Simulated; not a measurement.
## Molecular dynamics of Fe$_{2}$P$_{2}$H$_{11}$N$_{2}$O$_{10}$, charge -1

The input (input.yaml):

```yaml
accuracy: low
crystal:
  lattice:
    - [4.859089, 0.0, 0.0]
    - [0.109651, 5.704065, 0.0]
    - [0.027365, 0.007876, 9.035981]
  atoms:
    - { symbol: Fe, position: [-0.0089899, 0.04360113, 0.04271619], spin: 2.5 }
    - { symbol: Fe, position: [0.53142733, 0.46751667, 0.94684688], spin: 2.5 }
    - { symbol: H, position: [0.58591552, 0.68470806, 0.49690106] }
    - { symbol: H, position: [0.2971919, 0.03413003, 0.55582445] }
    - { symbol: H, position: [0.94873315, 0.0075963, 0.58015906] }
    - { symbol: H, position: [0.44419618, 0.45976558, 0.57222071] }
    - { symbol: H, position: [0.73501095, 0.42856976, 0.4887969] }
    - { symbol: H, position: [0.07173524, 0.18537026, 0.43214368] }
    - { symbol: H, position: [0.12370184, 0.91317086, 0.40857316] }
    - { symbol: H, position: [0.04459092, 0.35230593, 0.809826] }
    - { symbol: H, position: [0.0572851, 0.61255983, 0.79777637] }
    - { symbol: H, position: [0.56996266, 0.08362697, 0.17720701] }
    - { symbol: H, position: [0.66813666, 0.81045107, 0.16029819] }
    - { symbol: P, position: [0.06666025, 0.52374915, 0.19696823] }
    - { symbol: P, position: [0.6004305, 0.96566537, 0.79406211] }
    - { symbol: "N", position: [0.63715783, 0.53606098, 0.56296821] }
    - { symbol: "N", position: [0.10242532, 1.03191859, 0.49982351] }
    - { symbol: O, position: [0.74325021, 0.50854744, 0.16158373] }
    - { symbol: O, position: [0.31743088, -0.03020521, 0.8559394] }
    - { symbol: O, position: [0.140044, 0.4494675, 0.34982141] }
    - { symbol: O, position: [0.59446174, 0.03025875, 0.63792682] }
    - { symbol: O, position: [0.18506043, 0.47457871, 0.80068795] }
    - { symbol: O, position: [0.69643975, -0.02488259, 0.22634718] }
    - { symbol: O, position: [0.21921234, 0.34040934, 0.0749821] }
    - { symbol: O, position: [0.16327921, 0.7650761, 0.16390553] }
    - { symbol: O, position: [0.73914742, 0.18062446, 0.8858584] }
    - { symbol: O, position: [0.72326672, 0.73234193, 0.84560025] }
magnetization:
  spin_polarized: true
total_charge: -1
basis:
  ecutwfc: 420.0
kpoints:
  mp_grid: { grid: [2, 2, 1] }
hamiltonian:
  xc: pbe
scf:
  occupations: { method: fermi_dirac, width: 0.05 }
  lower_state_search: "off"
md:
  timestep: 0.75
  n_steps: 60
  ensemble: nve
  temperature: 1950.0
  initial_velocities: maxwell_boltzmann
  seed: 30746
```

Run as:

```bash
$ dft run input.yaml --threads 1 --pin off --max-ram 3072MiB --backend cpu --events-out ev --progress --plain --runs-dir out
```

It goes on from the last frame of an earlier run, with new velocities.

Output, in part (one step line in 3):

```
md step     0: t =     0.00 fs  T =  1950.0 K  F+E_penalty+E_count = -17087.96393730 eV  E_kin = 6.553482 eV  conserved = -17081.41045535 eV  (28 SCF iters)
md step     3: t =     2.25 fs  T =  1592.0 K  F+E_penalty+E_count = -17086.69114296 eV  E_kin = 5.350456 eV  conserved = -17081.34068651 eV  (12 SCF iters)
md step     6: t =     4.50 fs  T =  1747.9 K  F+E_penalty+E_count = -17087.25177151 eV  E_kin = 5.874419 eV  conserved = -17081.37735257 eV  (16 SCF iters)
md step     9: t =     6.75 fs  T =  1585.5 K  F+E_penalty+E_count = -17086.70599180 eV  E_kin = 5.328437 eV  conserved = -17081.37755503 eV  (14 SCF iters)
md step    12: t =     9.00 fs  T =  1592.0 K  F+E_penalty+E_count = -17086.74052211 eV  E_kin = 5.350266 eV  conserved = -17081.39025635 eV  (14 SCF iters)
md step    15: t =    11.25 fs  T =  1478.6 K  F+E_penalty+E_count = -17086.32233531 eV  E_kin = 4.969181 eV  conserved = -17081.35315433 eV  (17 SCF iters)
md step    18: t =    13.50 fs  T =  1429.6 K  F+E_penalty+E_count = -17086.18738149 eV  E_kin = 4.804664 eV  conserved = -17081.38271785 eV  (15 SCF iters)
md step    21: t =    15.75 fs  T =  1464.3 K  F+E_penalty+E_count = -17086.30891905 eV  E_kin = 4.921247 eV  conserved = -17081.38767179 eV  (13 SCF iters)
md step    24: t =    18.00 fs  T =  1511.0 K  F+E_penalty+E_count = -17086.44265603 eV  E_kin = 5.078076 eV  conserved = -17081.36458027 eV  (14 SCF iters)
md step    27: t =    20.25 fs  T =  1478.8 K  F+E_penalty+E_count = -17086.33238761 eV  E_kin = 4.969754 eV  conserved = -17081.36263371 eV  (13 SCF iters)
md step    30: t =    22.50 fs  T =  1517.1 K  F+E_penalty+E_count = -17086.47797041 eV  E_kin = 5.098550 eV  conserved = -17081.37942070 eV  (15 SCF iters)
md step    33: t =    24.75 fs  T =  1462.9 K  F+E_penalty+E_count = -17086.28127739 eV  E_kin = 4.916448 eV  conserved = -17081.36482909 eV  (13 SCF iters)
md step    36: t =    27.00 fs  T =  1453.5 K  F+E_penalty+E_count = -17086.24676405 eV  E_kin = 4.884909 eV  conserved = -17081.36185500 eV  (16 SCF iters)
md step    39: t =    29.25 fs  T =  1595.9 K  F+E_penalty+E_count = -17086.76519021 eV  E_kin = 5.363534 eV  conserved = -17081.40165616 eV  (15 SCF iters)
md step    42: t =    31.50 fs  T =  1403.4 K  F+E_penalty+E_count = -17086.08146793 eV  E_kin = 4.716642 eV  conserved = -17081.36482599 eV  (13 SCF iters)
md step    45: t =    33.75 fs  T =  1349.5 K  F+E_penalty+E_count = -17085.90595401 eV  E_kin = 4.535262 eV  conserved = -17081.37069191 eV  (12 SCF iters)
md step    48: t =    36.00 fs  T =  1367.0 K  F+E_penalty+E_count = -17085.97553538 eV  E_kin = 4.594141 eV  conserved = -17081.38139478 eV  (12 SCF iters)
md step    51: t =    38.25 fs  T =  1535.3 K  F+E_penalty+E_count = -17086.55112981 eV  E_kin = 5.159640 eV  conserved = -17081.39149016 eV  (13 SCF iters)
md step    54: t =    40.50 fs  T =  1482.5 K  F+E_penalty+E_count = -17086.34264069 eV  E_kin = 4.982370 eV  conserved = -17081.36027087 eV  (14 SCF iters)
md step    57: t =    42.75 fs  T =  1468.9 K  F+E_penalty+E_count = -17086.31192233 eV  E_kin = 4.936488 eV  conserved = -17081.37543394 eV  (13 SCF iters)
md step    60: t =    45.00 fs  T =  1479.7 K  F+E_penalty+E_count = -17086.35589433 eV  E_kin = 4.972898 eV  conserved = -17081.38299666 eV  (13 SCF iters)
```

All steps were run. The conserved energy stayed within 2.6 meV per atom of its start (net change 1 meV per atom), so there is no drift, though single steps change it by up to 43 meV in the whole system, a sign of fast motions only just resolved. A run of 0.045 ps of so small a system gives no equilibrium averages. No Hubbard correction was used and the magnetic state wasn't searched. Limits of this set-up: coarse k mesh, low accuracy level, charged cell in a uniform background, uncorrected.

Mean squared displacements from the first frame to the last, about the centre of mass: Fe 0.21 Å², H 1.41 Å², P 0.06 Å², N 0.28 Å², O 0.22 Å².

Last frame:

```xyz
27
Lattice="4.8591 0.0000 0.0000 0.1097 5.7041 0.0000 0.0274 0.0079 9.0360" Properties=species:S:1:pos:R:3
Fe 0.255 0.051 0.207
Fe 2.360 2.821 8.933
H 2.965 2.087 4.118
H 1.740 -0.213 4.633
H 4.711 0.051 5.145
H 2.480 3.406 4.878
H 2.214 2.058 5.728
H 0.609 0.691 3.734
H 0.468 4.884 3.654
H 0.762 1.823 6.738
H -0.119 3.168 7.078
H 2.892 1.040 3.060
H 2.450 5.390 2.788
P 0.261 2.926 1.587
P 3.213 5.703 7.262
N 2.850 2.517 5.054
N 0.829 5.562 4.431
O 3.577 2.942 1.444
O 1.532 0.131 7.393
O 0.807 2.580 3.011
O 3.596 -0.282 5.861
O 0.874 2.841 6.727
O 2.929 0.236 2.333
O 0.922 1.926 0.589
O 0.937 4.309 1.188
O 3.736 1.219 7.961
O 3.711 4.488 8.184
```

Run time: 18 min on 1 thread of Arm Neoverse V1, with other jobs on the host, peak memory 0.71 GiB.
